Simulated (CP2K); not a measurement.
# GeNH4OF (SMILES [NH2][GeH]([OH])[F]), step by step, part 2 of 3

CP2K 2026.2. The steps go on from the part before.

**3. A structure relaxation at PM3 (run 2)**

The input, calc.inp:

```
&GLOBAL
  PROJECT calc
  RUN_TYPE GEO_OPT
  PRINT_LEVEL LOW
&END

! ionic moves
&MOTION
  &GEO_OPT
    OPTIMIZER BFGS
    MAX_ITER 100
    MAX_FORCE 4.5E-04
    RMS_FORCE 3.0E-04
  &END
  ! extra output
  &PRINT
    &TRAJECTORY
      &EACH
        GEO_OPT 1
      &END
    &END
    &FORCES ON
      &EACH
        GEO_OPT 1
      &END
    &END
    &RESTART OFF
    &END
    &RESTART_HISTORY OFF
    &END
  &END
&END

&FORCE_EVAL
  METHOD QS
  &DFT
    ! Quickstep
    &QS
      METHOD PM3
      EPS_DEFAULT 1.0E-10
      &SE
        &COULOMB
          CUTOFF [angstrom] 50
          RC_RANGE [angstrom] 0
        &END
        &EXCHANGE
          CUTOFF [angstrom] 50
          RC_RANGE [angstrom] 0
        &END
      &END
    &END
    &POISSON
      PERIODIC NONE
      POISSON_SOLVER ANALYTIC
    &END
    &SCF
      SCF_GUESS ATOMIC
      EPS_SCF 1.0E-06
      MAX_SCF 100
      ADDED_MOS 2
      &DIAGONALIZATION
        ALGORITHM STANDARD
      &END
      &MIXING
        METHOD DIRECT_P_MIXING
        ALPHA 0.4
      &END
    &END
    &PRINT
      &MOMENTS
        PERIODIC F
        REFERENCE COM
        MAX_MOMENT 1
      &END
      &MULLIKEN OFF
      &END
      &HIRSHFELD OFF
      &END
    &END
  &END
  &SUBSYS
    &CELL
      ABC 19.3 19.3 18.7
      PERIODIC NONE
    &END
    &COORD
      UNIT bohr
      N      4.0878915     0.4874435    -0.6159751
      Ge     0.8170798    -0.2852920    -0.3445349
      O      0.4953917    -2.0889599     2.3353991
      F     -1.1050778     2.3971308     0.2571672
      H      5.0478667     0.7029176     1.0198474
      H      4.6055517     1.8418896    -1.8531316
      H     -0.3123944    -1.3630991    -2.6859622
      H      0.7717264    -3.8643954     2.1545901
    &END
    &TOPOLOGY
      &CENTER_COORDINATES
      &END
    &END
  &END
&END
```

Command:

```sh
$ OMP_NUM_THREADS=1 cp2k.psmp calc.inp > calc.out
```

What it wrote:

```text
CP2K| version string:                                       CP2K version 2026.2
 CP2K| Input file name                                                  calc.inp

 GLOBAL| Basis set file name                                           BASIS_SET
 GLOBAL| Potential file name                                           POTENTIAL
 GLOBAL| Coordinate file name                                      __STD_INPUT__
 GLOBAL| Method name                                                        CP2K
 GLOBAL| Project name                                                       calc
 GLOBAL| Run type                                                        GEO_OPT
 GLOBAL| FFT library                                                       FFTW3
 GLOBAL| Diagonalization library                                       ScaLAPACK
 GLOBAL| Global print level                                                  LOW
 GLOBAL| Total number of message passing processes                             1
 GLOBAL| Number of threads for this process                                    1
 GLOBAL| CPU model name                                                  UNKNOWN

 GENERATE|  Preliminary Number of Bonds generated:                             0
 GENERATE|  Achieved consistency in connectivity generation.

                                   2008 - 2015

 SEMIEMPIRICAL|                             Coulomb Integral cutoff/taper values
 SEMIEMPIRICAL| Cutoff [a.u.]                                             94.486
 SEMIEMPIRICAL| Taper  [a.u.]                                             94.486
 SEMIEMPIRICAL| Range  [a.u.]                                              0.000

 SEMIEMPIRICAL|                            Exchange Integral cutoff/taper values
 SEMIEMPIRICAL| Cutoff [a.u.]                                             94.486
 SEMIEMPIRICAL| Taper  [a.u.]                                             94.486
 SEMIEMPIRICAL| Range  [a.u.]                                              0.000

 TOTAL NUMBERS AND MAXIMUM NUMBERS

  Total number of            - Atomic kinds:                                   5
                             - Atoms:                                          8
                             - Shell sets:                                    12
                             - Shells:                                        12
                             - Primitive Cartesian functions:                 72
                             - Cartesian basis functions:                     20
                             - Spherical basis functions:                     20

  Maximum angular momentum of the orbital basis functions:                     1

 SCF PARAMETERS         Density guess:                                    ATOMIC
                        --------------------------------------------------------
                        max_scf:                                             100
                        max_scf_history:                                       0
                        max_diis:                                              4
                        --------------------------------------------------------
                        eps_scf:                                        1.00E-06
                        eps_scf_history:                                0.00E+00
                        eps_diis:                                       1.00E-01
                        eps_eigval:                                     1.00E-05
                        --------------------------------------------------------
                        level_shift [a.u.]:                             0.000000
                        added MOs                                         2    0
                        --------------------------------------------------------
                        Mixing method:                           DIRECT_P_MIXING
                        --------------------------------------------------------
                        No outer SCF

 BFGS| Use rational function optimization for step estimation:                NO
 BFGS| Use model Hessian for initial guess:                                  YES
 BFGS| Restart Hessian:                                                       NO
 BFGS| Trust radius:                                                       0.472

 *******************************************************************************
 ***                     STARTING GEOMETRY OPTIMIZATION                      ***
 ***                                   BFGS                                  ***
 *******************************************************************************

 Extrapolation method: initial_guess

 Number of electrons:                                                         26
 Number of occupied orbitals:                                                 13
 Number of molecular orbitals:                                                15

 Number of orbital functions:                                                 20
 Number of independent orbital functions:                                     20

 SCF WAVEFUNCTION OPTIMIZATION

[... 33 lines left out ...]
 SE_DIPOLE| Dipole type                                             non-periodic
[... 67 lines left out ...]
 OPT| Total energy [hartree]                                      -38.5043681803
[... 68 lines left out ...]
 SE_DIPOLE| Dipole type                                             non-periodic
[... 51 lines left out ...]
  Step     Update method      Time    Convergence         Total energy    Change
[... 53 lines left out ...]
 OPT| Convergence limit for maximum gradient                        0.0004500000
[... 69 lines left out ...]
 OPT| Convergence limit for maximum step size                       0.0030000000
[... 58 lines left out ...]
 SE_DIPOLE| Moment [a.u.]          -0.41833941       0.39706313       0.62693217
[... 64 lines left out ...]
  *** SCF run converged in    11 steps ***
[... 40 lines left out ...]
 OPT| Maximum gradient is converged                                           NO
[... 68 lines left out ...]
 OPT| Maximum step size is converged                                          NO
[... 57 lines left out ...]
 SE_DIPOLE| Moment [Debye]         -0.99411636       1.07887624       1.57887325
[... 69 lines left out ...]
  Total energy [eV]:                                        -1047.82601887649480
[... 36 lines left out ...]
 OPT| Convergence limit for RMS gradient                            0.0003000000
[... 68 lines left out ...]
 OPT| Convergence limit for RMS step size                           0.0015000000
[... 55 lines left out ...]
 SE_DIPOLE| Derivative [a.u.]       0.00000000       0.00000000       0.00000000
[... 72 lines left out ...]
  Heat of formation [kcal/mol]:                              -134.43777318481480
[... 34 lines left out ...]
 OPT| RMS gradient is converged                                               NO
[... 69 lines left out ...]
 OPT| RMS step size is converged                                              NO
[... 62 lines left out ...]
 OPT| Total energy [hartree]                                      -38.5071630215
[... 70 lines left out ...]
 SE_DIPOLE| Dipole type                                             non-periodic
[... 51 lines left out ...]
  Step     Update method      Time    Convergence         Total energy    Change
[... 56 lines left out ...]
 OPT| Convergence limit for maximum gradient                        0.0004500000
[... 71 lines left out ...]
  Step     Update method      Time    Convergence         Total energy    Change
[... 55 lines left out ...]
 OPT| Convergence limit for maximum gradient                        0.0004500000
[... 72 lines left out ...]
 OPT| Convergence limit for maximum step size                       0.0030000000
[... 59 lines left out ...]
 SE_DIPOLE| Moment [a.u.]           0.00665607       0.14151792       0.57009157
[... 63 lines left out ...]
  *** SCF run converged in    10 steps ***
[... 40 lines left out ...]
 OPT| Maximum gradient is converged                                           NO
[... 69 lines left out ...]
 OPT| Maximum step size is converged                                          NO
[... 57 lines left out ...]
 SE_DIPOLE| Moment [Debye]          0.02549226       0.36525208       1.39939503
[... 69 lines left out ...]
  Total energy [eV]:                                        -1047.84964608137329
[... 36 lines left out ...]
 OPT| Convergence limit for RMS gradient                            0.0003000000
[... 68 lines left out ...]
 OPT| Convergence limit for RMS step size                           0.0015000000
[... 54 lines left out ...]
 SE_DIPOLE| Derivative [a.u.]       0.00000000       0.00000000       0.00000000
[... 71 lines left out ...]
  Heat of formation [kcal/mol]:                              -134.83799251476057
[... 34 lines left out ...]
 OPT| RMS gradient is converged                                              YES
[... 68 lines left out ...]
 OPT| RMS step size is converged                                              NO
[... 61 lines left out ...]
 OPT| Total energy [hartree]                                      -38.5077708001
[... 66 lines left out ...]
 SE_DIPOLE| Dipole type                                             non-periodic
[... 51 lines left out ...]
  Step     Update method      Time    Convergence         Total energy    Change
[... 52 lines left out ...]
 OPT| Convergence limit for maximum gradient                        0.0004500000
[... 68 lines left out ...]
 OPT| Convergence limit for maximum step size                       0.0030000000
[... 57 lines left out ...]
 SE_DIPOLE| Moment [a.u.]          -0.00539105       0.17952877       0.54466307
[... 63 lines left out ...]
  *** SCF run converged in    10 steps ***
[... 6 lines left out ...]
  Total energy [eV]:                                        -1047.84977866137956

  Atomic reference energy [eV]:                              1042.00256187697846
  Heat of formation [kcal/mol]:                              -134.84003302351422

 SE_DIPOLE| Dipole type                                             non-periodic
 SE_DIPOLE| Moment [a.u.]          -0.00529438       0.17955879       0.54455225
 SE_DIPOLE| Moment [Debye]         -0.01345698       0.45639289       1.38411364
 SE_DIPOLE| Derivative [a.u.]       0.00000000       0.00000000       0.00000000

 ENERGY| Total FORCE_EVAL ( QS ) energy [hartree]            -38.507772489083251

 OPT| **************************************************************************
 OPT| Step number                                                             64
 OPT| Optimization method                                                   BFGS
 OPT| Total energy [hartree]                                      -38.5077724891
 OPT| Effective energy change [hartree]                            -0.0000000118
 OPT| Predicted energy change [hartree]                            -0.0000000087
 OPT| Scaling factor                                                0.0000000000
 OPT| Step size                                                     0.0002337579
 OPT| Trust radius                                                  0.4724315332
 OPT| Decrease in energy                                                     YES
 OPT| Used time [s]                                                        0.024
 OPT|
 OPT| Maximum step size                                             0.0002337579
 OPT| Convergence limit for maximum step size                       0.0030000000
 OPT| Maximum step size is converged                                         YES
 OPT|
 OPT| RMS step size                                                 0.0001094361
 OPT| Convergence limit for RMS step size                           0.0015000000
 OPT| RMS step size is converged                                             YES
 OPT|
 OPT| Maximum gradient                                              0.0000203297
 OPT| Convergence limit for maximum gradient                        0.0004500000
 OPT| Maximum gradient is converged                                          YES
 OPT|
 OPT| RMS gradient                                                  0.0000093988
 OPT| Convergence limit for RMS gradient                            0.0003000000
 OPT| RMS gradient is converged                                              YES
 OPT| **************************************************************************
 OPT| Estimated peak process memory after this step [MiB]                    139

 *******************************************************************************
 ***                    GEOMETRY OPTIMIZATION COMPLETED                      ***
 *******************************************************************************

 write_final_structure: Optimization converged, writing XYZ file gladly:
  calc-FINAL-1_64.xyz

 write_final_structure: Optimization converged, writing CIF file gladly:
  calc-FINAL-1_64.cif

 write_final_structure: Done!

                    Reevaluating energy at the minimum

 Extrapolation method: ASPC

 Number of electrons:                                                         26
 Number of occupied orbitals:                                                 13
 Number of molecular orbitals:                                                15

 Number of orbital functions:                                                 20
 Number of independent orbital functions:                                     20

 SCF WAVEFUNCTION OPTIMIZATION

  Step     Update method      Time    Convergence         Total energy    Change
  ------------------------------------------------------------------------------
     1 P_Mix/Diag. 0.40E+00    0.0     0.00121733       -38.5077662188 -3.85E+01
     2 P_Mix/Diag. 0.40E+00    0.0     0.00097392       -38.5077676853 -1.47E-06
     3 DIIS/Diag.  0.15E-03    0.0     0.00159189       -38.5077689130 -1.23E-06
     4 DIIS/Diag.  0.42E-04    0.0     0.00009670       -38.5077724575 -3.54E-06
     5 DIIS/Diag.  0.67E-04    0.0     0.00006673       -38.5077724110  4.64E-08
     6 DIIS/Diag.  0.50E-04    0.0     0.00019902       -38.5077724453 -3.42E-08
     7 DIIS/Diag.  0.16E-05    0.0     0.00000440       -38.5077724890 -4.38E-08
     8 DIIS/Diag.  0.63E-06    0.0     0.00000180       -38.5077724891 -3.68E-11
     9 DIIS/Diag.  0.26E-06    0.0     0.00000053       -38.5077724891 -6.75E-12

  *** SCF run converged in     9 steps ***

  Core-core repulsion energy [eV]:                           1437.14437034036268
  Core Hamiltonian energy [eV]:                             -1755.24747229600666
  Two-electron integral energy [eV]:                        -1459.49335341137498
  Electronic energy [eV]:                                   -2484.99414900169404

  Total energy [eV]:                                        -1047.84977866133158

  Atomic reference energy [eV]:                              1042.00256187697846
  Heat of formation [kcal/mol]:                              -134.84003302240848

 SE_DIPOLE| Dipole type                                             non-periodic
 SE_DIPOLE| Moment [a.u.]          -0.00529411       0.17955879       0.54455211
 SE_DIPOLE| Moment [Debye]         -0.01345629       0.45639289       1.38411328
 SE_DIPOLE| Derivative [a.u.]       0.00000000       0.00000000       0.00000000

 ENERGY| Total FORCE_EVAL ( QS ) energy [hartree]            -38.507772489081376

 MEMORY| Estimated peak process memory [MiB]                                 139

 -------------------------------------------------------------------------------
 -                                                                             -
 -                                T I M I N G                                  -
 -                                                                             -
 -------------------------------------------------------------------------------
 SUBROUTINE                       CALLS  ASD         SELF TIME        TOTAL TIME
                                MAXIMUM       AVERAGE  MAXIMUM  AVERAGE  MAXIMUM
 CP2K                                 1  1.0    0.004    0.004    1.920    1.920
 cp_geo_opt                           1  2.0    0.000    0.000    1.910    1.910
 geoopt_bfgs                          1  3.0    0.015    0.015    1.910    1.910
 cp_eval_at                          66  4.0    0.011    0.011    1.855    1.855
 qs_forces                           65  5.0    0.007    0.007    1.820    1.820
 qs_energies                         66  6.0    0.003    0.003    1.718    1.718
 scf_env_do_scf                      66  7.0    0.003    0.003    1.535    1.535
 scf_env_do_scf_inner_loop          813  8.0    0.070    0.070    1.532    1.532
 qs_scf_new_mos                     813  9.0    0.010    0.010    1.030    1.030
 calculate_dm_sparse                878 10.0    0.006    0.006    0.708    0.708
 cp_dbcsr_plus_fm_fm_t              878 11.0    0.012    0.012    0.699    0.699
 dbcsr_multiply_generic             878 12.0    0.034    0.034    0.524    0.524
 rebuild_ks_matrix                  878  9.8    0.002    0.002    0.363    0.363
 build_se_fock_matrix               878 10.8    0.012    0.012    0.361    0.361
 qs_ks_update_qs_env                813  9.0    0.005    0.005    0.335    0.335
 -------------------------------------------------------------------------------

 -------------------------------------------------------------------------------
```

It took 2.3 s on 1 thread of Arm Neoverse N1, shared host; peak memory 0.14 GiB.

The path in brief:

```tsv
step	energy from the first frame kept (eV)	largest force (eV/Å)
1	0.0000	1.4760
4	-0.0603	0.2256
7	-0.0658	0.0961
10	-0.0707	0.2473
13	-0.0774	0.1409
16	-0.0819	0.0865
19	-0.0845	0.0710
22	-0.0860	0.1068
25	-0.0874	0.1031
28	-0.0889	0.0377
31	-0.0897	0.0201
34	-0.0903	0.0192
37	-0.0907	0.0218
40	-0.0912	0.0274
43	-0.0916	0.0209
46	-0.0920	0.0074
49	-0.0922	0.0362
52	-0.0925	0.0205
55	-0.0925	0.0178
58	-0.0926	0.0157
61	-0.0926	0.0072
64	-0.0926	0.0012
65	-0.0926	0.0012
```

After the run. Bond lengths: N1–Ge2 1.877 Å, Ge2–O3 1.799 Å, Ge2–F4 1.735 Å, N1–H5 0.996 Å, N1–H6 0.995 Å, Ge2–H7 1.513 Å, O3–H8 0.943 Å. Angles: N1–Ge2–O3 105.3°, N1–Ge2–F4 108.6°, O3–Ge2–F4 104.2°, N1–Ge2–H7 110.8°, O3–Ge2–H7 117.6°, F4–Ge2–H7 109.9°, Ge2–N1–H5 112.3°, Ge2–N1–H6 112.7°, Ge2–O3–H8 115.7°, H5–N1–H6 110.2°.

(Continued in part 3 of 3.)
